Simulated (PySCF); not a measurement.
**One shape, several levels: triplet CuF**

Wanted: a comparison of 3 runs (CASSCF(10,10)/def2-TZVP, CASSCF(4,4)/def2-TZVP, CASSCF(6,6)/def2-TZVP) of triplet CuF. 

Program for the calculation: PySCF 2.14.0.

3 further runs of the same task are left out: 2 that didn't finish, 1 set aside as unsound or not needed.

**1. The system as given**

The species is CuF (2 atoms), meant as a triplet with charge 0. As SMILES of the parent species, `[F][Cu]`. The coordinates come from a PBE0-D4/def2-TZVP relaxation. That shape belongs to the parent species and isn't relaxed for this state.

Bond lengths: F1–Cu2 1.765 Å.

**2. The energy at CASSCF(10,10)/def2-TZVP (run 1)**

geometry.xyz reads:

```xyz
2

F      0.751010    -0.268940     0.377080
Cu    -0.751010     0.268940    -0.377080
```

run.py reads:

```python
import numpy
from pyscf import gto, scf, mp, mcscf

mol = gto.Mole()
mol.atom = 'geometry.xyz'
mol.spin = 2
mol.charge = 0
mol.basis = 'def2-tzvp'
mol.max_memory = 1860
mol.verbose = 4
mol.build()

calc0 = scf.ROHF(mol)
calc0.conv_tol = 1e-10
calc0.kernel()
if not calc0.converged:
    calc0 = calc0.newton().run(calc0.mo_coeff, calc0.mo_occ)

pt = mp.MP2(scf.addons.convert_to_uhf(calc0)).run()
noons, natorbs = mcscf.addons.make_natural_orbitals(pt)
print('natural occupations', numpy.round(noons[:40], 4))
cas = mcscf.CASSCF(calc0, 10, 10)
cas.fix_spin_(ss=2.0)
cas.natorb = True
cas.kernel(natorbs)
etot = cas.e_tot
print(f'total energy: {etot:.8f} hartree')
```

Command:

```bash
OMP_NUM_THREADS=1 python run.py
```

The program printed:

```text
PySCF version 2.14.0

[INPUT] num. atoms = 2
[INPUT] num. electrons = 38
[INPUT] charge = 0
[INPUT] spin (= nelec alpha-beta = 2S) = 2
[INPUT] symmetry False subgroup None
[INPUT] Mole.unit = angstrom
[INPUT] Symbol           X                Y                Z      unit          X                Y                Z       unit  Magmom
[INPUT]  1 F      0.751010000000  -0.268940000000   0.377080000000 AA    1.419203216810  -0.508222943941   0.712577927051 Bohr   0.0
[INPUT]  2 Cu    -0.751010000000   0.268940000000  -0.377080000000 AA   -1.419203216810   0.508222943941  -0.712577927051 Bohr   0.0

nuclear repulsion = 78.265944972092
number of shells = 26
number of NR pGTOs = 138
number of NR cGTOs = 76
basis = def2-tzvp
ecp = {}

[... 22 lines left out ...]
WARN: HOMO 0.165263413824316 >= LUMO -0.42951905041172
[... 38 lines left out ...]
converged SCF energy = -1738.42017127491
[... 34 lines left out ...]
sorting_mo_energy = False
[... 28 lines left out ...]
1-step CASSCF converged in   7 macro (103 JK  20 micro) steps
[... 3 lines left out ...]
Natural orbital (expansion on meta-Lowdin AOs) in CAS space
[... 31 lines left out ...]
CASSCF energy = -1738.53283481412
[... 1 line left out ...]
total energy: -1738.53283481 hartree
```

It took 15 s on 1 thread of Arm Neoverse V2, shared host; peak memory 0.24 GiB.

**3. A single-point energy at CASSCF(4,4)/def2-TZVP (run 2)**

job.py reads:

```python
import numpy
from pyscf import gto, scf, mp, mcscf

molecule = gto.M(
    atom='F 0.751010 -0.268940 0.377080; Cu -0.751010 0.268940 -0.377080',
    basis='def2-tzvp',
    spin=2,
    max_memory=1860,
    verbose=3,
)

myscf = scf.ROHF(molecule)
myscf.conv_tol = 1e-10
myscf.kernel()
if not myscf.converged:
    myscf = myscf.newton().run(myscf.mo_coeff, myscf.mo_occ)

pt = mp.MP2(scf.addons.convert_to_uhf(myscf)).run()
noons, natorbs = mcscf.addons.make_natural_orbitals(pt)
print('natural occupations', numpy.round(noons[:40], 4))
cas = mcscf.CASSCF(myscf, 4, 4)
cas.fix_spin_(ss=2.0)
cas.natorb = True
cas.kernel(natorbs)
e_tot = cas.e_tot
print(f'total energy: {e_tot:.8f} hartree')
```

Command:

```bash
OMP_NUM_THREADS=1 python job.py
```

The program printed:

```text
converged SCF energy = -1738.42017127491
E(UMP2) = -1739.26882365665  E_corr = -0.848652381739823
E(SCS-UMP2) = -1739.20384396724  E_corr = -0.783672692327542
natural occupations [2.     1.9999 1.9999 1.9999 1.9999 1.9997 1.9957 1.9925 1.9925 1.9919
 1.9864 1.9781 1.9781 1.9761 1.9761 1.9674 1.9674 1.9645 0.9974 0.9944
 0.0245 0.0245 0.0235 0.0186 0.0186 0.0164 0.0164 0.0107 0.0093 0.0075
 0.0075 0.0062 0.0053 0.0045 0.0045 0.0045 0.0045 0.0037 0.0029 0.0029]
CASSCF energy = -1738.43724838746
CASCI E = -1738.43724838746  E(CI) = -5.20439166255755  S^2 = 2.0000000
total energy: -1738.43724839 hartree
```

Run time: 21 s. Hardware: 1 thread of Arm Neoverse V2, shared host; peak memory 0.23 GiB.

**4. The energy at CASSCF(6,6)/def2-TZVP (run 3)**

run.py reads:

```python
import numpy
from pyscf import gto, scf, mp, mcscf

mol = gto.M(
    atom='''
F      0.751010    -0.268940     0.377080
Cu    -0.751010     0.268940    -0.377080
''',
    spin=2,
    charge=0,
    max_memory=1860,
    basis='def2-tzvp',
    verbose=3,
)

mf = mol.ROHF()
mf.conv_tol = 1e-10
mf.kernel()
if not mf.converged:
    mf = mf.newton().run(mf.mo_coeff, mf.mo_occ)

pt = mp.MP2(scf.addons.convert_to_uhf(mf)).run()
noons, natorbs = mcscf.addons.make_natural_orbitals(pt)
print('natural occupations', numpy.round(noons[:40], 4))
cas = mcscf.CASSCF(mf, 6, 6)
cas.fix_spin_(ss=2.0)
cas.natorb = True
cas.kernel(natorbs)
energy = cas.e_tot
print('Final energy', energy)
```

Command:

```bash
OMP_NUM_THREADS=1 python run.py
```

The program printed:

```text
converged SCF energy = -1738.42017127491
E(UMP2) = -1739.26882365665  E_corr = -0.848652381739823
E(SCS-UMP2) = -1739.20384396724  E_corr = -0.783672692327542
natural occupations [2.     1.9999 1.9999 1.9999 1.9999 1.9997 1.9957 1.9925 1.9925 1.9919
 1.9864 1.9781 1.9781 1.9761 1.9761 1.9674 1.9674 1.9645 0.9974 0.9944
 0.0245 0.0245 0.0235 0.0186 0.0186 0.0164 0.0164 0.0107 0.0093 0.0075
 0.0075 0.0062 0.0053 0.0045 0.0045 0.0045 0.0045 0.0037 0.0029 0.0029]
CASSCF energy = -1738.47250954237
CASCI E = -1738.47250954237  E(CI) = -10.8686167147605  S^2 = 2.0000000
Final energy -1738.4725095423657
```

It took 22 s on 1 thread of Arm Neoverse V2, shared host; peak memory 0.23 GiB.

**5. The series**

```tsv
run	level	energy (Eh)	dipole moment (D) of the reference	wall time
1	CASSCF(10,10)/def2-TZVP	-1738.532835	3.60	15 s
2	CASSCF(4,4)/def2-TZVP	-1738.437248	3.60	21 s
3	CASSCF(6,6)/def2-TZVP	-1738.472510	3.60	22 s
```

**6. Summary of results**

| quantity | value |
| --- | --- |
| run 3: total energy | -1738.47251 Eh |
| run 3: dipole moment (Hartree–Fock density) | 3.60 D |

All runs together took 57 s, the longest 22 s.
